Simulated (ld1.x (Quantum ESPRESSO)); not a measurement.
**Pseudopotential generation for iodine: PAW, PBE**

Do these settings give a usable potential? It is generated, then checked for transferability, scattering, ghosts and hardness.

The numbers are computed with ld1.x (Quantum ESPRESSO) 7.5 (PBE, scalar-relativistic, spin-unpolarised reference atom).

### Step 1. Starting point

The settings as typed:

```
element                 : iodine (I, Z = 53)
type                    : PAW
frozen core             : [Ar] 3d10
valence charge          : 25
reference configuration : 4s2 4p6 4d10 5s2 5p5
partial waves           : 4s (bound): rcut 0.95, rcutus 1.10 bohr; 5s (bound): rcut 0.95, rcutus 1.10 bohr; 4p (bound): rcut 1.25, rcutus 1.60 bohr; 5p (bound): rcut 1.25, rcutus 1.60 bohr; 4d (bound): rcut 0.95, rcutus 1.05 bohr; 4d channel at -2.85 Ry: rcut 0.95, rcutus 1.05 bohr
local potential         : all-electron potential smoothed inside 0.80 bohr (lloc = -1)
core correction         : a·sin(br)/r model core, default radius (core density twice the valence density)
augmentation charge     : PSQ, inside the norm-conserving radii
```

An earlier all-electron run gives the scale for the radii.

All-electron outer shells of the reference configuration (PBE, scalar-relativistic, ld1.x):

```tsv
shell	level (eV)	outermost node (bohr)	outermost maximum (bohr)
3p	-859.35	0.13	0.28
3d	-605.97	–	0.23
4s	-180.60	0.37	0.68
4p	-127.57	0.37	0.72
4d	-50.28	0.35	0.78
5s	-17.41	0.88	1.70
5p	-7.09	0.96	2.02
```

### Step 2. Generation

Contents of I.in:

```
 &input
   title='I', zed=53., rel=1, dft='PBE', iswitch=3,
   config='[Kr] 4d10 5s2 5p5',
   nld=3, rlderiv=1.75, eminld=-15.0, emaxld=5.0, deld=0.04
 /
 &inputp
   pseudotype=3, lpaw=.true., tm=.true., lloc=-1, rcloc=0.80,
   nlcc=.true.,
   which_augfun='PSQ', rmatch_augfun_nc=.true.,
   file_pseudopw='I.UPF', file_wfcaegen='ae.wfc', file_wfcncgen='nc.wfc', file_beta='beta', file_chi='chi', file_wfcusgen='us.wfc'
 /
6
4S  1  0   2.00   0.00  0.95  1.10  0.0
5S  2  0   2.00   0.00  0.95  1.10  0.0
4P  2  1   6.00   0.00  1.25  1.60  0.0
5P  3  1   5.00   0.00  1.25  1.60  0.0
4D  3  2  10.00   0.00  0.95  1.05  0.0
4D  3  2   0.00  -2.85  0.95  1.05  0.0
 &test
   configts(1)='4s2 4p6 4d10 5s2 5p5'
 /
```

Started as:

```sh
$ ld1.x < I.in > I.out
```

What the program wrote to I.out (without the banner and most projector matrices):

```text
     Program LD1 v.7.5
     --------------------------- All-electron run ----------------------------

     I
     scalar relativistic calculation

     atomic number is 53.00
     dft =PBE   lsd =0 sic =0 latt =0  beta=0.20 tr2=1.0E-14
     Exchange-correlation= PBE
                           (   1   4   3   4   0   0   0)
     mesh =1247 r(mesh) =  99.95380 a.u. xmin = -7.00 dx = 0.01250
     1 Ry =  13.60569312 eV, c = 137.03599908

     n l     nl                  e(Ry)          e(Ha)          e(eV)
     1 0     1S 1( 2.00)     -2424.3583     -1212.1792    -32985.0753
     2 0     2S 1( 2.00)      -374.5694      -187.2847     -5096.2757
     2 1     2P 1( 6.00)      -336.1798      -168.0899     -4573.9590
     3 0     3S 1( 2.00)       -75.5998       -37.7999     -1028.5883
     3 1     3P 1( 6.00)       -63.1611       -31.5805      -859.3504
     4 0     4S 1( 2.00)       -13.2735        -6.6367      -180.5947
     4 1     4P 1( 6.00)        -9.3762        -4.6881      -127.5694
     3 2     3D 1(10.00)       -44.5378       -22.2689      -605.9680
     4 2     4D 1(10.00)        -3.6954        -1.8477       -50.2791
     5 0     5S 1( 2.00)        -1.2794        -0.6397       -17.4072
     5 1     5P 1( 5.00)        -0.5208        -0.2604        -7.0858

     final scf error:  6.9E-15 reached in  24 iterations

     Etot =  -14232.800439 Ry,   -7116.400219 Ha, -193647.115053 eV

     Ekin =   14939.887313 Ry,    7469.943657 Ha,  203267.522078 eV
     Encl =  -34438.631382 Ry,  -17219.315691 Ha, -468561.450163 eV
     Eh   =    5627.968328 Ry,    2813.984164 Ha,   76572.409982 eV
     Exc  =    -362.024698 Ry,    -181.012349 Ha,   -4925.596949 eV

     normalization and overlap integrals

     s(1S/1S) =  1.000000  <r> =   0.0272  <r2> =    0.0010  r(max) =   0.0175
     s(2S/2S) =  1.000000  <r> =   0.1172  <r2> =    0.0162  r(max) =   0.0995
     s(2P/2P) =  1.000000  <r> =   0.1025  <r2> =    0.0128  r(max) =   0.0794
     s(3S/3S) =  1.000000  <r> =   0.3141  <r2> =    0.1127  r(max) =   0.2843
     s(3P/3P) =  1.000000  <r> =   0.3121  <r2> =    0.1130  r(max) =   0.2807
     s(4S/4S) =  1.000000  <r> =   0.7400  <r2> =    0.6185  r(max) =   0.6820
     s(4P/4P) =  1.000000  <r> =   0.7920  <r2> =    0.7147  r(max) =   0.7169
     s(3D/3D) =  1.000000  <r> =   0.2886  <r2> =    0.0986  r(max) =   0.2327
     s(4D/4D) =  1.000000  <r> =   0.9213  <r2> =    0.9944  r(max) =   0.7825
     s(5S/5S) =  1.000000  <r> =   1.9657  <r2> =    4.3827  r(max) =   1.6984
     s(5P/5P) =  1.000000  <r> =   2.4752  <r2> =    7.0926  r(max) =   2.0233

     ------------------------ End of All-electron run ------------------------

     --------------------- Generating PAW atomic setup --------------------

      Generating local potential from pseudized AE potential:
      Matching radius rcloc =   0.8000

      Local pseudo, rcloc= 0.802 Estimated cut-off energy=    38.28 Ry

      Computing core charge for nlcc:

       r > 0.48 : true rho core
       r < 0.48 : rho core = a sin(br)/r    a=  77.24  b=   5.61

      Integrated core pseudo-charge :   8.46
      Wfc-us  4S rcutus= 1.110  Estimated cut-off energy=    44.14 Ry
      Wfc-us  5S rcutus= 1.110  Estimated cut-off energy=    87.55 Ry
      Wfc-us  4P rcutus= 1.616  Estimated cut-off energy=    34.56 Ry
      Wfc-us  5P rcutus= 1.616  Estimated cut-off energy=    26.85 Ry
      Wfc-us  4D rcutus= 1.056  Estimated cut-off energy=   103.98 Ry
      Wfc-us  4D rcutus= 1.056  Estimated cut-off energy=   106.82 Ry

     Required augmentation: PSQ   radius:    1.600000

     Q pseudized with Bessel functions
     Expected ecutrho=     461.4242 due to l1=  2   l2=  2

     Estimated PAW energy = -902.970298 Ryd

     The PAW screened D coefficients
    53.80099    23.48352     0.00000     0.00000     0.00000     0.00000
    23.48352    10.41061     0.00000     0.00000     0.00000     0.00000
     0.00000     0.00000    -3.76160    -1.55565     0.00000     0.00000
     0.00000     0.00000    -1.55565     0.43227     0.00000     0.00000
     0.00000     0.00000     0.00000     0.00000     2.13304     1.31906
     0.00000     0.00000     0.00000     0.00000     1.31906     0.81748

     The PAW descreened D coefficients (US)
     4.36928     0.29461     0.00000     0.00000     0.00000     0.00000
     0.29461     0.08902     0.00000     0.00000     0.00000     0.00000
     0.00000     0.00000    16.89114     7.03891     0.00000     0.00000
     0.00000     0.00000     7.03891     3.07302     0.00000     0.00000
     0.00000     0.00000     0.00000     0.00000     4.70200     2.91461
     0.00000     0.00000     0.00000     0.00000     2.91461     1.81227

     ------------------- End of pseudopotential generation -------------------

     [... the all-electron block is printed once more ...]


     Computing logarithmic derivative in   1.75238
     Computing logarithmic derivative in   1.75238
     Computing the partial wave expansion
     R is outside the sphere for l=    0 j= 0.00
     R is outside the sphere for l=    0 j= 0.00
     R is outside the sphere for l=    1 j= 0.00
     R is outside the sphere for l=    1 j= 0.00
     R is outside the sphere for l=    2 j= 0.00
     R is outside the sphere for l=    2 j= 0.00

     ---------------------- Testing the pseudopotential ----------------------

     I
     scalar relativistic calculation

     atomic number is 53.00   valence charge is 25.00
     dft = SLA  PW   PBX  PBC   lsd =0 sic =0 latt =0  beta=0.20 tr2=1.0E-14
     mesh =1247 r(mesh) =  99.95380 xmin = -7.00 dx = 0.01250

     n l     nl             e AE (Ry)        e PS (Ry)    De AE-PS (Ry)
     1 0     4S   1( 2.00)      -13.27346      -13.27295       -0.00051
     2 1     4P   1( 6.00)       -9.37618       -9.37555       -0.00063
     3 2     4D   1(10.00)       -3.69545       -3.69502       -0.00043
     2 0     5S   1( 2.00)       -1.27940       -1.27931       -0.00010
     3 1     5P   1( 5.00)       -0.52079       -0.52074       -0.00005

     eps = 2.8E-15  iter = 14

     Etot =  -14232.800439 Ry,   -7116.400219 Ha, -193647.115053 eV
     Etotps =  -902.970685 Ry,    -451.485342 Ha,  -12285.542037 eV

     Ekin =     762.252503 Ry,     381.126252 Ha,   10370.973641 eV
     Encl =   -1788.722998 Ry,    -894.361499 Ha,  -24336.816187 eV
     Ehrt =     485.529669 Ry,     242.764835 Ha,    6605.967680 eV
     Ecxc =    -362.029860 Ry,    -181.014930 Ha,   -4925.667172 eV
     (Ecc =     -32.387279 Ry,     -16.193640 Ha,    -440.651383 eV)

     ---------------------- End of pseudopotential test ----------------------
```

Wall time 2.2 s (1 thread of Neoverse-V1, shared host). This counts the later configuration tests of the new file too.

All-electron and pseudo partial waves u(r) = r·R(r), from the program's wave files:

```
r (bohr)    4s AE   4s PS    5s AE    5s PS
   0.080   0.5172  0.4267  -0.1870  -0.2333
   0.160  -0.3143  0.8240   0.1196  -0.4410
   0.240  -0.7823  1.1657   0.2767  -0.6015
   0.320  -0.4219  1.4314   0.1213  -0.7004
   0.400   0.2398  1.6088  -0.1324  -0.7320
   0.480   0.8232  1.6945  -0.3297  -0.6993
   0.560   1.1945  1.6936  -0.4171  -0.6121
   0.640   1.3557  1.6189  -0.3995  -0.4844
   0.720   1.3590  1.4884  -0.3047  -0.3313
   0.800   1.2641  1.3227  -0.1643  -0.1665
   0.880   1.1188  1.1418  -0.0043  -0.0006
   0.960   0.9564  0.9630   0.1567   0.1590
   1.040   0.7971  0.7979   0.3067   0.3071
   1.120   0.6518  0.6518   0.4391   0.4391
   1.200   0.5252  0.5252   0.5508   0.5508
   1.280   0.4184  0.4184   0.6412   0.6412
   1.360   0.3303  0.3303   0.7113   0.7113
   1.440   0.2588  0.2588   0.7627   0.7627
   1.520   0.2016  0.2016   0.7977   0.7977
   1.600   0.1563  0.1563   0.8183   0.8183
   1.680   0.1207  0.1207   0.8268   0.8268
   1.760   0.0928  0.0928   0.8250   0.8250
   1.840   0.0712  0.0712   0.8149   0.8149
   1.920   0.0545  0.0545   0.7981   0.7981
   2.000   0.0416  0.0416   0.7759   0.7759
   2.080   0.0317  0.0317   0.7496   0.7496
```

(Continued in part 2 of 2.)
